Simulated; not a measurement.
# Hf2SiO6: a trial structure relaxed

Where does this trial cell of Hf2SiO6 go when cell and atoms are let free?

Computed with an electronic-structure code (DFT PBE, scalar-relativistic, plane waves, PAW, unless a step's input says otherwise).

### Step 1. The structure to begin with

The structure is monoclinic, space group C2 (No. 5). Conventional cell: a = 8.405 Å, b = 4.852 Å, c = 5.338 Å, α = 90.00°, β = 90.00°, γ = 90.00°. Hf (site symmetry 1) is surrounded by 4 O at 1.59 Å. Si (site symmetry 2) is surrounded by 4 O at 1.59 Å. Around O (site symmetry 1) lie 1 Hf at 1.59 Å and 1 Si at 1.59 Å. Around O (site symmetry 1) lie 2 Hf at 1.59 Å. O (site symmetry 1) is surrounded by 1 Si at 1.59 Å and 1 Hf at 1.59 Å.

Structure file:

```xyz
9
Lattice="4.2023 -2.4262 0.0000 4.2023 2.4262 0.0000 0.0000 0.0000 5.3381" Properties=species:S:1:pos:R:3 pbc="T T T"
Hf    1.9740    1.1397    3.5587
Hf    2.2284   -1.2866    1.7794
Si    4.2023    0.1469    0.0000
O     4.8157   -0.7737    4.1935
O     6.6668   -0.2951    2.4141
O     5.3268    1.0688    0.6348
O     3.5890   -0.7737    1.1446
O     1.7378   -0.2951    2.9240
O     3.0779    1.0688    4.7033
```

The start is an ordering of an alloy on its end members' structure types: elements ordered on the sites of the SiO2 type, Hf/Si on Si (C2, No. 5).

### Step 2. Probe: one point on a coarse mesh

Input file input.yaml:

```yaml
crystal:
  lattice:
    - [4.20234129, -2.42622288, 0.0]
    - [4.20234129, 2.42622288, 0.0]
    - [0.0, 0.0, 5.33808912]
  atoms:
    - { symbol: Hf, position: [0.0, 0.46972999, 0.66666667] }
    - { symbol: Hf, position: [0.53027001, 0.0, 0.33333333] }
    - { symbol: Si, position: [0.46972999, 0.53027001, 0.0] }
    - { symbol: O, position: [0.73242, 0.41354001, 0.78557998] }
    - { symbol: O, position: [0.85404, 0.73242, 0.45224665] }
    - { symbol: O, position: [0.41354001, 0.85404, 0.11891331] }
    - { symbol: O, position: [0.58645999, 0.26758, 0.21442002] }
    - { symbol: O, position: [0.26758, 0.14596, 0.54775335] }
    - { symbol: O, position: [0.14596, 0.58645999, 0.88108669] }
basis:
  ecutwfc: 420
kpoints:
  mp_grid: { grid: [6, 6, 4] }
hamiltonian:
  xc: pbe
scf:
  occupations: { method: gaussian, width: 0.1 }
  lower_state_search: "off"
output:
  forces: true
  stress: true
  eigenvalues: true
```

Started as:

```bash
$ dft run input.yaml --threads 1 --pin off --max-ram 2560MiB --backend cpu --events-out ev --progress --plain --runs-dir out
```

What it wrote:

```text
[... 39 lines left out ...]
SCF 1 converged in 9 iterations: F = -35468.814945 eV  dr2 = 4.59e-8
SCF converged after 9 iterations
Free energy (F): -35468.814945 eV
Harris-Foulkes:  -35468.814945 eV  (|F-HF|=6.30e-8)
Internal energy: -35468.814945 eV  (E = F + TS)
E sigma→0 (E₀):  -35468.814945 eV
Fermi energy:    11.991898 eV
--- Per-component energies (eV) ---
  E_band       = -210.808759
  E_kinetic    = 2098.289568
  E_local      = -18453.780982  (includes V_loc(G=0)·N_el)
  E_nonlocal   = -2136.725750
  E_hartree    = 8472.879165
  E_xc         = -1134.717305
  E_vxc        = -1191.273141  (∫ρ·V_xc dr)
  E_paw        = -15370.963618  (= ΣΔE_a)
  E_vpaw       = 2526.907184  (= ΣTr[D̂ρ^β])
  E_aug_tail   = 0.016002  (compensation charges beyond the density's cutoff)
  E_ewald      = -8943.812025
  E_smearing   = -0.000000  (= −TS)
  E_closure    = -0.000000  (closes the sum)
  Σ components = -35468.814945   (vs F -35468.814945, Δ=0.00e0)
--- Forces (eV/Å), atoms counted from 1 ---
  atom   1  Hf     0.43217588    -0.37233713     0.26570352
  atom   2  Hf    -0.43217588    -0.37233713    -0.26570352
  atom   3  Si     0.00000000     0.33950113     0.00000000
  atom   4  O    -19.46858135     7.07632118     8.32859126
  atom   5  O     10.03899479    -6.44444810    -7.06880734
  atom   6  O    -14.48277079    -0.42936951   -15.65269538
  atom   7  O     19.46858135     7.07632118    -8.32859126
  atom   8  O    -10.03899479    -6.44444810     7.06880734
  atom   9  O     14.48277079    -0.42936951    15.65269538
  max |Σ_I F_I| component: 1.66e-4 eV/Å
--- Stress (GPa, compression-positive) ---
      158.652882       0.000000      -1.069594
        0.000000     155.188301       0.000000
       -1.069598       0.000000     159.611330
  P = ⅓ Tr σ = 157.8175 GPa (1578.175 kbar)
--- Band table (eV; the first three rows and the last of 47) ---
  k-point 0: bands = ["-48.0519", "-47.9743", "-20.0794", "-19.7764", "-19.3212", "-19.2193", "-18.8369", "-18.2273", "-9.7874", "-7.7827", "-7.0271", "-6.9373", "-5.9689", "-4.7034", "1.4729", "1.9269", "2.1624", "2.1676", "2.2420", "2.3732", "2.4199", "2.4876", "2.5494", "2.6484", "2.6867", "2.7378", "2.9244", "2.9422", "3.5715", "3.5815", "4.3382", "4.7619", "4.9107", "5.1668", "5.3578", "5.7374", "5.8259", "5.8798", "7.4707", "7.4907", "7.7027", "7.8095", "8.1028", "8.7999", "9.1345", "9.5150", "14.3294", "17.5175", "17.8429", "17.9476", "18.5490", "18.7233", "19.0045", "19.3645"]
  k-point 1: bands = ["-48.0518", "-47.9745", "-20.0778", "-19.7630", "-19.3178", "-19.2225", "-18.8596", "-18.2296", "-9.5842", "-8.1354", "-7.0325", "-6.9299", "-5.7982", "-4.6974", "1.3516", "1.9698", "2.1379", "2.1746", "2.2491", "2.3946", "2.4252", "2.5101", "2.5449", "2.6255", "2.6810", "2.7484", "2.9254", "2.9454", "3.6697", "3.7475", "4.3325", "4.6818", "4.7243", "5.1201", "5.2901", "5.6204", "5.9862", "6.2323", "6.7941", "7.4668", "7.8817", "8.0531", "8.2446", "8.6611", "9.0167", "9.6263", "14.8475", "16.9882", "17.8526", "18.1947", "18.2642", "18.5004", "18.9997", "19.1126"]
  k-point 2: bands = ["-48.0516", "-47.9746", "-20.0761", "-19.7489", "-19.3141", "-19.2257", "-18.8829", "-18.2318", "-9.2423", "-8.5965", "-7.0384", "-6.9216", "-5.6574", "-4.6918", "1.2676", "1.9814", "2.1154", "2.1767", "2.2593", "2.3739", "2.4583", "2.5248", "2.5394", "2.6058", "2.7014", "2.7447", "2.9326", "2.9401", "3.7913", "4.0931", "4.1777", "4.4925", "4.6884", "4.9597", "5.1221", "5.9367", "6.1382", "6.2803", "6.8031", "6.8875", "8.0019", "8.3061", "8.3632", "8.3762", "9.1051", "9.6402", "15.8043", "16.3243", "17.6019", "17.8222", "18.3894", "18.6384", "18.6386", "18.9815"]
  k-point 46: bands = ["-48.0514", "-47.9746", "-20.0803", "-19.7515", "-19.3415", "-19.2582", "-18.8597", "-18.2334", "-8.5696", "-8.4284", "-7.7460", "-7.0092", "-5.6464", "-4.7051", "1.7411", "1.9571", "2.0013", "2.0319", "2.1933", "2.2806", "2.3863", "2.4217", "2.4474", "2.6356", "2.6471", "2.7504", "2.9324", "2.9649", "3.6505", "4.0313", "4.1009", "4.3249", "4.4961", "4.8999", "5.2219", "5.9186", "6.5615", "6.7042", "7.2092", "7.2380", "7.5514", "7.7291", "7.9545", "8.9395", "9.3124", "9.4349", "17.0891", "17.2643", "17.3996", "17.6556", "18.0747", "18.1926", "18.6429", "19.4618"]
```

Run time: 61 s. Hardware: 1 thread of Arm Neoverse N1, shared host; peak memory 0.47 GiB.

Read-out: pressure 157.8 GPa, largest force 22.33 eV/Å, gap on this mesh 4.68 eV. A guess like this is first relaxed loosely on the coarse mesh.

[end of part 1 of 3]
